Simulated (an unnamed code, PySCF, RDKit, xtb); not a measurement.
# Which structure has the formula CH6BGaS?

Only the formula CH6BGaS is given. Aim: find the structure of lowest free energy at 298.15 K, then its properties.

The funnel: GFN2-xTB relaxations, single points with a density functional, relaxations at B3LYP-D3(BJ)/def2-SVP, harmonic vibrations, and a last energy at a higher level. All values are calculated.

16 further runs of the same task are left out: 9 for a known fault of the program, 7 set aside as unsound or not needed.

## (1) Drawing up candidates

A program enumerates the bonding patterns with one Lewis structure each (two rings at most, one unusual centre or charged pair), with their diastereomers. O–O, O–halogen and N–halogen bonds and N–N–N chains are not drawn. That gives 104 candidates.

c001 C=[B-]([SH2+])[GaH2]; c002 B/[SH]=[CH]\[GaH2]; c005 [BH3-]/[S+]=[CH]\[GaH2]; c013 [BH2][GaH][SH]=C; c015 SC[B+][GaH3-]; c043 C/B=[SH]\[GaH2]; c077 C[S@@H]1[BH2-][Ga+]1; c091 B[S@+]1[CH2][GaH2-]1; c113 C=[BH-][SH+][GaH2]; c117 C=[B][GaH2-][SH2+]; c171 B/C=[S+]/[GaH3-]; c175 S[BH2-][CH+][GaH2]; c179 C/[SH]=[B]/[GaH2]; c182 [BH3-][CH+][GaH][SH]; c189 [CH3][Ga@@H-]1[BH][SH+]1; c198 C/B=[SH]/[GaH2]; c199 S[CH+][BH2-][GaH2]; c210 [BH3-][C+](S)[GaH2]; c215 [CH3][Ga]1[BH2-][SH+]1; c250 [CH3][GaH][BH]S; c251 [CH2+][BH2-][GaH][SH]; c267 CS[BH2-][GaH+]; c275 B[S@](=C)[GaH2]; c277 [SH2+][B@@H-]1[CH2][GaH]1; c279 B[S@H](C)[Ga] (triplet); c281 [GaH2][S@+]1[BH2-]C1; c282 C/[SH]=[BH-]\[GaH+]; c302 B=[S+][GaH2-][CH3]; c312 CB[S][GaH2]; c314 SC[BH][GaH2]; c317 C=[S+][BH2-][GaH2]; c321 B[S][GaH][CH3]; c332 [BH2][GaH2-][S+]=C; c335 [CH2+][B@H-](S)[GaH2]; c338 C[B+][GaH2-][SH]; c344 [BH+][GaH2-][CH2]S; c345 [BH3-][S@+]1[CH2][GaH]1; c353 B[S@H](#C)[GaH2]; c356 C=[SH][BH][GaH2]; c369 C[B@@H-]1[SH+][GaH]1; and 59 more.

Candidates are built by distance geometry, with a force field where one applies, in up to four conformers (letters a to d). 15 starts with atoms placed at random are added, to find patterns that the rules miss.

## (2) Search with GFN2-xTB

All 133 starts are relaxed the same way. One of them, c001a (enumerated, embedded by distance geometry and UFF), in full:

The input, start.xyz:

```xyz
10
c001a
C      0.265637    -0.747463    -2.277163
B     -0.905724    -0.655486    -1.485371
Ga    -1.789170    -1.767177    -1.908691
S     -1.071071     0.692859    -0.261047
H      1.139016    -0.046117    -2.160281
H      0.386604    -1.574233    -3.010140
H     -1.159804     1.939128    -0.816077
H     -0.215517     0.592487     0.807433
H      2.063558    -0.960817     0.465374
H     -0.197500     2.211892    -3.476073
```

Run with:

```sh
xtb start.xyz --gfn 2 --opt
```

What it wrote, cut to the lines that bear on the results:

```text
* xtb version 6.7.1
[...]
          :  # basis functions                  34          :
[...]
          :  # electrons                        22          :
[...]
          :  Hamiltonian                  GFN2-xTB          :
[...]
          :  net charge                          0          :
          :  unpaired electrons                  0          :
[...]
   *** convergence criteria satisfied after 26 iterations ***
[...]
   *** GEOMETRY OPTIMIZATION CONVERGED AFTER 40 ITERATIONS ***
[...]
   *** convergence criteria satisfied after 3 iterations ***
[...]
         ::                     SUMMARY                     ::
         :::::::::::::::::::::::::::::::::::::::::::::::::::::
         :: total energy             -10.817157469890 Eh    ::
         :: gradient norm              0.000550654417 Eh/a0 ::
         :: HOMO-LUMO gap              3.815240818182 eV    ::
         ::.................................................::
         :: SCC energy               -10.964461004035 Eh    ::
         :: -> isotropic ES            0.039359159204 Eh    ::
         :: -> anisotropic ES          0.012965728961 Eh    ::
         :: -> anisotropic XC          0.016729653001 Eh    ::
         :: -> dispersion             -0.006248497877 Eh    ::
         :: repulsion energy           0.147303534145 Eh    ::
         :: add. restraining           0.000000000000 Eh    ::
         :: total charge              -0.000000000000 e     ::
         :::::::::::::::::::::::::::::::::::::::::::::::::::::
[...]
        11        2.0000           -0.3461584              -9.4195 (HOMO)
        12                         -0.2059509              -5.6042 (LUMO)
[...]
          | TOTAL ENERGY              -10.817157469890 Eh   |
          | GRADIENT NORM               0.000550654417 Eh/α |
          | HOMO-LUMO GAP               3.815240818182 eV   |
           -------------------------------------------------
[...]
```

## (3) The minima found

97 of the 133 relaxations converged; 19 ended on a minimum already found. 78 distinct structures remain, the lowest 22 here:

```
label   start                  SMILES after     spin  energy (kcal/mol)           note
c179a   drawn         [BH3][S]([CH3])[Ga] ‡  singlet                0.0  bonds changed
c508a   drawn              C[BH2-][Ga+][SH]  singlet                7.4               
c312b   drawn     [CH3][BH][S][Ga].[H][H] ‡  singlet                8.7     fell apart
 c769  random         [BH2][CH3].[SH][Ga] ‡  singlet                9.1     fell apart
c371a   drawn               [BH3-][Ga+][S]C  singlet               11.8  bonds changed
c345a   drawn          [BH3][S][CH3].[Ga] ‡  singlet               16.5     fell apart
c369a   drawn      [CH3][BH][SH].[Ga].[H] ‡  singlet               17.9     fell apart
c454a   drawn          [BH3][S][CH3].[Ga] ‡  singlet               18.0  loosely bound
c424a   drawn         [CH3][BH2][SH].[Ga] ‡  singlet               18.4     fell apart
c783a   drawn         [BH3][CH2][SH].[Ga] ‡  singlet               21.1  loosely bound
c632a   drawn      [CH3][BH][SH].[Ga].[H] ‡  singlet               21.3     fell apart
c665a   drawn  [Ga][S]1[BH2][CH2]1.[H][H] ‡  singlet               22.2     fell apart
c493a   drawn  [Ga][S]1[BH2][CH2]1.[H][H] ‡  singlet               22.4     fell apart
c281a   drawn  [Ga][S]1[BH2][CH2]1.[H][H] ‡  singlet               22.6     fell apart
c961a   drawn         [BH2][S][CH3].[GaH] ‡  singlet               25.9  loosely bound
c865a   drawn          [GaH2][S@+]1[BH2-]C1  singlet               28.0  bonds changed
c251b   drawn               B[CH2][GaH][SH]  singlet               28.0  bonds changed
c897a   drawn             [CH3][Ga+][BH2-]S  singlet               28.0               
c421a   drawn         [BH2][SH].[CH3][Ga] ‡  singlet               33.4     fell apart
 c116  random   [BH2]1[CH2][SH]1.[Ga].[H] ‡  singlet               35.0     fell apart
c013a   drawn   [BH2]1[CH2][SH]1.[Ga].[H] ‡  singlet               36.2     fell apart
c381a   drawn                   BC[S][GaH2]  singlet               36.4  bonds changed
```

‡ marks the bonded skeleton alone, with all bonds drawn single: no Lewis structure was assigned that passes a check against the bond lengths.

GFN2-xTB has no spin polarisation, so it can't rank spin states and is rough for open shells.

## (4) Screening with a density functional

A choice of the minima (the low ones first, few conformers of a pattern, up to a cap) and the lowest that fell apart get a single point at r2SCAN-D4/def2-SVP on the tight-binding geometry, and one at HF/STO-3G for comparison. The lowest singlets are also tried as triplets at the same geometry (label ending in t). The first, c179a:

The input, input.yaml:

```yaml
crystal:
  periodic: [false, false, false]
  atoms:
    - {symbol: C, position_ang: [-0.484024, -0.002175, -2.912071]}
    - {symbol: B, position_ang: [0.604026, -0.152188, -0.224448]}
    - {symbol: Ga, position_ang: [-2.057428, 0.536536, 0.007567]}
    - {symbol: S, position_ang: [-0.128764, 1.128863, -1.517724]}
    - {symbol: H, position_ang: [-0.849549, 0.589246, -3.746771]}
    - {symbol: H, position_ang: [0.443924, -0.495967, -3.181816]}
    - {symbol: H, position_ang: [-1.224135, -0.750420, -2.618089]}
    - {symbol: H, position_ang: [-0.182994, -1.101084, -0.217562]}
    - {symbol: H, position_ang: [0.537393, 0.417189, 0.842426]}
    - {symbol: H, position_ang: [1.692289, -0.449317, -0.564691]}
basis:
  gaussian: {orbitals: def2-SVP}
hamiltonian: {xc: r2scan, dispersion: d4}
scf: {lower_state_search: "off"}
```

Run with:

```sh
dft run input.yaml --threads 2 --pin off --max-ram 4350MiB --events-out events.jsonl --progress --plain --runs-dir runs
```

What it wrote, cut to the lines that bear on the results:

```text
Warning: RAYON_NUM_THREADS=2 ignored (pool sized by the plan → 2); use --threads N
Functional definition: r2SCAN
  name "r2SCAN"
[...]
1220 factors; their error is unknown
[...]
mean field -65011.42138604 eV, -2389.1256696127 hartree, gradient 4.9e-6 eV, S^2 0.000000; 0 other end points of the search recorded, 0 dependent functions left out
reference -65011.42139698 eV, -2389.1256700150 hartree; 32, 32 occupied and 76, 76 virtual orbitals, 1220 factors
Total energy: -65011.48258763 eV, -2389.1279187297 hartree
Checks for a lower state left out: stability, starts, cluster_reference, orbital_swaps, neighbouring_geometries, increment
```

It took 3.6 s on 2 threads of Arm Neoverse N1, shared host.

Relative energies in kcal/mol, each column from its lowest structure that stays in one piece:

```csv
label,SMILES,spin,GFN2-xTB,HF/STO-3G,r2SCAN-D4/def2-SVP
c312b,[CH3][BH][S][Ga].[H][H] ‡,singlet,8.7,36.7,-1.5
c251b,B[CH2][GaH][SH],singlet,28.0,0.0,0.0
c179a,[BH3][S]([CH3])[Ga] ‡,singlet,0.0,31.8,0.5
c508a,C[BH2-][Ga+][SH],singlet,7.4,37.6,4.2
c865a,[GaH2][S@+]1[BH2-]C1,singlet,28.0,5.1,8.9
c897a,[CH3][Ga+][BH2-]S,singlet,28.0,34.3,9.4
c371a,[BH3-][Ga+][S]C,singlet,11.8,38.0,12.7
c454a,[BH3][S][CH3].[Ga] ‡,singlet,18.0,71.8,13.8
c783a,[BH3][CH2][SH].[Ga] ‡,singlet,21.1,66.0,19.5
c961a,[BH2][S][CH3].[GaH] ‡,singlet,25.9,77.0,38.5
c508at,C[BH2-][Ga+][SH],triplet,–,–,66.2
c179at,[BH3][S]([CH3])[Ga] ‡,triplet,–,–,69.3
c251bt,B[CH2][GaH][SH],triplet,–,–,92.0
```

‡ marks the bonded skeleton alone, with all bonds drawn single: no Lewis structure was assigned that passes a check against the bond lengths.

## (5) Refinement at B3LYP-D3(BJ)/def2-SVP

6 candidates are relaxed at B3LYP-D3(BJ)/def2-SVP (chosen among the lowest in one piece). The first, c251b:

The input, input.yaml:

```yaml
crystal:
  periodic: [false, false, false]
  atoms:
    - {symbol: C, position_ang: [-0.007295, -2.583277, 0.526232]}
    - {symbol: B, position_ang: [0.844800, -1.470819, 1.154573]}
    - {symbol: Ga, position_ang: [0.962204, -2.789036, -1.292993]}
    - {symbol: S, position_ang: [0.439333, -1.461874, -3.004907]}
    - {symbol: H, position_ang: [0.026410, -3.566574, 0.999294]}
    - {symbol: H, position_ang: [-1.038764, -2.327957, 0.258147]}
    - {symbol: H, position_ang: [1.782707, -1.741047, 1.804381]}
    - {symbol: H, position_ang: [0.599508, -0.343772, 0.931381]}
    - {symbol: H, position_ang: [2.062261, -3.896771, -1.567774]}
    - {symbol: H, position_ang: [-0.311232, -0.702040, -2.209150]}
basis:
  gaussian: {orbitals: def2-SVP}
scf: {lower_state_search: "off"}
magnetization: {spin_polarized: false}
hamiltonian: {xc: {name: B3LYP}, dispersion: d3bj}
relax: {f_tol: 0.003}
```

Run with:

```sh
dft run input.yaml --threads 2 --pin off --max-ram 4350MiB --events-out events.jsonl --progress --plain --runs-dir runs
```

What it wrote, cut to the lines that bear on the results:

```text
Warning: RAYON_NUM_THREADS=2 ignored (pool sized by the plan → 2); use --threads N
[...]
Functional definition: B3LYP
  name "B3LYP"
[...]
1162 factors; integrals over basis functions are off by at most 3.7e-4 eV
[...]
mean field -65015.63263585 eV, -2389.2804301889 hartree, gradient 5.1e-6 eV, S^2 0.000000; 0 other end points of the search recorded, 0 dependent functions left out
[...]
Atom 6 at     1.775039    -1.429861     1.632112 Å, force     0.000964     0.000327    -0.000136 eV/Å
Atom 7 at     0.269422    -0.312037     0.741679 Å, force     0.000149     0.000284    -0.000746 eV/Å
Atom 8 at     1.685632    -4.180433    -1.710173 Å, force     0.000206     0.000365    -0.000151 eV/Å
Atom 9 at     0.001941    -0.459182    -1.961454 Å, force     0.000127    -0.000142     0.000502 eV/Å
Dipole moment:    -0.178771    -0.208172     0.116850 e Å
Checks for a lower state left out: stability, starts, cluster_reference, orbital_swaps, neighbouring_geometries, increment
```

Run time: 87 s. Hardware: 2 threads of Arm Neoverse N1, shared host.

Energy change by step (eV): 0.0000, -0.0432, -0.0834, -0.0872, -0.0879, -0.0888, -0.0893, -0.0906, -0.0915, -0.0925, -0.0929, -0.0937, -0.0941, -0.0947, -0.0948, -0.0949, -0.0949, -0.0949, -0.0949, -0.0949, -0.0949.

After the run. Bond lengths: C1–B2 1.525 Å, C1–Ga3 2.017 Å, Ga3–S4 2.216 Å, C1–H5 1.099 Å, C1–H6 1.103 Å, B2–H7 1.210 Å, B2–H8 1.210 Å, Ga3–H9 1.564 Å, S4–H10 1.353 Å. Some angles: B2–C1–Ga3 101.1°, C1–Ga3–S4 119.4°, C1–B2–H7 120.9°, C1–B2–H8 120.8°, B2–C1–H5 118.0°, B2–C1–H6 116.6°, Ga3–C1–H5 103.9°, Ga3–C1–H6 102.1°, C1–Ga3–H9 123.8°, S4–Ga3–H9 116.7°.

## (6) Ranking at B3LYP-D3(BJ)/def2-SVP

```csv
label,spin,r2SCAN-D4/def2-SVP (kcal/mol),"B3LYP-D3(BJ)/def2-SVP, relaxed (kcal/mol)",time,note
c179a,singlet,0.5,0.0,45 s,rearranged to [CH3][S]1[BH3][Ga]1 ‡
c508a,singlet,4.2,4.6,2.5 min,
c251b,singlet,0.0,7.4,87 s,
c897a,singlet,9.4,13.5,56 s,rearranged to [CH3][Ga]1[BH2-][SH+]1
c865a,singlet,8.9,14.2,47 s,rearranged to [H]1[GaH2][S]2[CH2][BH]12 ‡
c371a,singlet,12.7,15.6,3.1 min,
```

‡ marks the bonded skeleton alone, with all bonds drawn single: no Lewis structure was assigned that passes a check against the bond lengths.

c179a: Bond lengths: C1–S4 1.830 Å, B2–S4 1.949 Å, Ga3–S4 2.578 Å, C1–H5 1.098 Å, C1–H6 1.099 Å, C1–H7 1.101 Å, B2–H8 1.257 Å, B2–H9 1.244 Å, B2–H10 1.210 Å. Some angles: C1–S4–B2 101.7°, C1–S4–Ga3 102.4°, B2–S4–Ga3 62.3°, S4–C1–H5 108.5°, S4–C1–H6 109.1°, S4–C1–H7 111.4°, S4–B2–H8 107.0°, S4–B2–H9 103.5°, S4–B2–H10 115.0°, H5–C1–H6 109.6°.

c508a: Bond lengths: C1–B2 1.584 Å, B2–Ga3 2.155 Å, Ga3–S4 2.269 Å, C1–H5 1.107 Å, C1–H6 1.101 Å, C1–H7 1.102 Å, B2–H8 1.245 Å, B2–H9 1.218 Å, S4–H10 1.356 Å. Some angles: C1–B2–Ga3 122.3°, B2–Ga3–S4 140.1°, C1–B2–H8 118.8°, C1–B2–H9 121.3°, Ga3–B2–H8 76.2°, Ga3–B2–H9 95.1°, B2–C1–H5 107.7°, B2–C1–H6 114.4°, B2–C1–H7 112.9°, Ga3–S4–H10 91.3°.

c251b: Bond lengths: C1–B2 1.525 Å, C1–Ga3 2.017 Å, Ga3–S4 2.216 Å, C1–H5 1.099 Å, C1–H6 1.103 Å, B2–H7 1.210 Å, B2–H8 1.210 Å, Ga3–H9 1.564 Å, S4–H10 1.353 Å. Some angles: B2–C1–Ga3 101.1°, C1–Ga3–S4 119.4°, C1–B2–H7 120.9°, C1–B2–H8 120.8°, B2–C1–H5 118.0°, B2–C1–H6 116.6°, Ga3–C1–H5 103.9°, Ga3–C1–H6 102.1°, C1–Ga3–H9 123.8°, S4–Ga3–H9 116.7°.

c897a: Bond lengths: C1–Ga3 1.988 Å, B2–Ga3 2.092 Å, B2–S4 1.953 Å, C1–H5 1.102 Å, C1–H6 1.101 Å, C1–H7 1.102 Å, B2–H8 1.206 Å, B2–H9 1.210 Å, S4–H10 1.354 Å. Some angles: C1–Ga3–B2 155.1°, Ga3–B2–S4 84.2°, Ga3–C1–H5 109.8°, Ga3–C1–H6 111.1°, Ga3–C1–H7 109.9°, Ga3–B2–H8 114.8°, Ga3–B2–H9 108.2°, S4–B2–H8 116.2°, S4–B2–H9 109.0°, B2–S4–H10 99.2°.

## (7) Vibrations and thermal terms

The lowest few in one piece go on as finalists (c897a, c865a, c371a drop out). Harmonic vibrations at B3LYP-D3(BJ)/def2-SVP test each finalist and give the zero-point energy and the thermal terms. The first, c179a:

The input, input.yaml:

```yaml
crystal:
  periodic: [false, false, false]
  atoms:
    - symbol: C
      position_ang: [-0.481806, 0.013664, -2.976726]
    - symbol: B
      position_ang: [0.545705, -0.108039, -0.232852]
    - symbol: Ga
      position_ang: [-1.764995, 0.366282, 0.225763]
    - symbol: S
      position_ang: [-0.100213, 1.138500, -1.584953]
    - symbol: H
      position_ang: [-0.852595, 0.613619, -3.818751]
    - symbol: H
      position_ang: [0.435650, -0.512546, -3.275612]
    - symbol: H
      position_ang: [-1.242262, -0.730755, -2.695422]
    - symbol: H
      position_ang: [-0.269712, -1.064288, -0.195298]
    - symbol: H
      position_ang: [0.411322, 0.522098, 0.831772]
    - symbol: H
      position_ang: [1.669643, -0.517852, -0.411100]
basis:
  gaussian:
    orbitals: def2-SVP
hamiltonian:
  xc: {name: B3LYP}
  dispersion: d3bj
scf:
  lower_state_search: "off"
phonons: {}
```

Run with:

```sh
dft run input.yaml --threads 2 --pin off --max-ram 4350MiB --events-out events.jsonl --progress --plain --runs-dir runs
```

What it wrote, cut to the lines that bear on the results:

```text
Warning: RAYON_NUM_THREADS=2 ignored (pool sized by the plan → 2); use --threads N
[... 2 set-up lines as earlier in the session ...]
[...]
1161 factors; integrals over basis functions are off by at most 3.5e-4 eV
[...]
mean field -65015.95562797 eV, -2389.2922999303 hartree, gradient 3.2e-6 eV, S^2 0.000000; 0 other end points of the search recorded, 0 dependent functions left out
[...]
Atom 9 at     1.669643    -0.517852    -0.411100 Å, force     0.000182     0.000194     0.000103 eV/Å
Dipole moment:    -0.443928    -0.058618    -0.202469 e Å
Vibrations: 103.85 121.60 203.50 225.08 242.95 339.51 562.37 712.08 783.84 799.84 962.29 988.60 1103.07 1137.38 1185.30 1336.86 1443.85 1453.51 2210.32 2311.71 2569.36 3038.17 3136.18 3159.27 cm⁻¹, zero-point energy 1.867852 eV
Checks for a lower state left out: stability, starts, cluster_reference, orbital_swaps, neighbouring_geometries, increment
```

It took 3.5 min on 2 threads of Arm Neoverse N1, shared host.

## (8) Zero-point energy and free-energy terms

At 298.15 K and 1 atm, ideal gas, rigid rotor and harmonic oscillator:

```
label                 SMILES     spin  point group  lowest mode (cm⁻¹)  zero-point (kcal/mol)  G − E (kcal/mol)
c179a  [CH3][S]1[BH3][Ga]1 ‡  singlet           C1                 104                   43.1              22.9
c508a       C[BH2-][Ga+][SH]  singlet           C1                  36                   41.4              19.9
c251b        B[CH2][GaH][SH]  singlet           C1                  40                   39.8              19.1
```

Chiral structures get −RT ln 2 for their mirror image.

‡ marks the bonded skeleton alone, with all bonds drawn single: no Lewis structure was assigned that passes a check against the bond lengths.

## (9) Energies at the top level

Single points at CCSD(T)/def2-SVP + MP2/def2-TZVPP - MP2/def2-SVP on the refined geometries decide the order.

c179a, CCSD(T)/def2-SVP:

The input, input.yaml:

```yaml
crystal:
  periodic: [false, false, false]
  atoms:
    - {symbol: C, position_ang: [-0.481806, 0.013664, -2.976726]}
    - {symbol: B, position_ang: [0.545705, -0.108039, -0.232852]}
    - {symbol: Ga, position_ang: [-1.764995, 0.366282, 0.225763]}
    - {symbol: S, position_ang: [-0.100213, 1.138500, -1.584953]}
    - {symbol: H, position_ang: [-0.852595, 0.613619, -3.818751]}
    - {symbol: H, position_ang: [0.435650, -0.512546, -3.275612]}
    - {symbol: H, position_ang: [-1.242262, -0.730755, -2.695422]}
    - {symbol: H, position_ang: [-0.269712, -1.064288, -0.195298]}
    - {symbol: H, position_ang: [0.411322, 0.522098, 0.831772]}
    - {symbol: H, position_ang: [1.669643, -0.517852, -0.411100]}
basis:
  gaussian:
    orbitals: def2-SVP
correlation:
  method: ccsd_t
  frozen_orbitals: {H: 0, B: 1, S: 5, C: 1, Ga: 9}
```

Run with:

```sh
dft run input.yaml --threads 2 --pin off --max-ram 4350MiB --events-out events.jsonl --progress --plain --runs-dir runs
```

What it wrote, cut to the lines that bear on the results:

```text
Warning: RAYON_NUM_THREADS=2 ignored (pool sized by the plan → 2); use --threads N
Functional definition: HF
  name "HF"
[...]
1078 factors; integrals over basis functions are off by at most 1.2e-3 eV
[...]
mean field -64937.57657616 eV, -2386.4119229034 hartree, gradient 4.2e-6 eV, S^2 0.000000; 0 other end points of the search recorded, 0 dependent functions left out
16 core orbitals not correlated: weight in the atoms' cores, before any rotation towards them, 1.000 or more for the frozen orbitals, at most 0.000 for the correlated occupied ones
reference -64937.57657616 eV, -2386.4119229034 hartree; 16, 16 occupied and 76, 76 virtual orbitals, 1078 factors
second order -16.00864354 eV of doubles, -0.00000000 eV of singles
cycle   1  -16.52664687 eV  change   -5.2e-1 eV  update   1.1e-1
[...]
cycle   9  -17.19413023 eV  change   -4.2e-6 eV  update   1.8e-5
perturbative correction -0.59478447 eV, -0.0218579263 hartree
Total energy: -64955.36549086 eV, -2387.0656534611 hartree
```

It took 16 s on 2 threads of Arm Neoverse N1, shared host.

## (10) c179a at MP2/def2-TZVPP

Changes to input.yaml since step 9:

```diff
@@ -15,5 +15,5 @@
   gaussian:
-    orbitals: def2-SVP
+    orbitals: def2-TZVPP
 correlation:
-  method: ccsd_t
+  method: mp2
   frozen_orbitals: {H: 0, B: 1, S: 5, C: 1, Ga: 9}
```

Run with:

```sh
dft run input.yaml --threads 2 --pin off --max-ram 4350MiB --events-out events.jsonl --progress --plain --runs-dir runs
```

What it wrote, cut to the lines that bear on the results:

```text
Warning: RAYON_NUM_THREADS=2 ignored (pool sized by the plan → 2); use --threads N
[... 2 set-up lines as earlier in the session ...]
[...]
1393 factors; integrals over basis functions are off by at most 1.1e-3 eV
[...]
mean field -64950.09619724 eV, -2386.8720104920 hartree, gradient 4.3e-6 eV, S^2 0.000000; 0 other end points of the search recorded, 0 dependent functions left out
16 core orbitals not correlated: weight in the atoms' cores, before any rotation towards them, 1.000 or more for the frozen orbitals, at most 0.000 for the correlated occupied ones
reference -64950.09619724 eV, -2386.8720104920 hartree; 16, 16 occupied and 204, 204 virtual orbitals, 1393 factors
second order -19.08472049 eV of doubles, -0.00000000 eV of singles
Total energy: -64969.18091772 eV, -2387.5733610339 hartree
```

It took 11 s on 2 threads of Arm Neoverse N1, shared host.

[end of part 1 of 2]
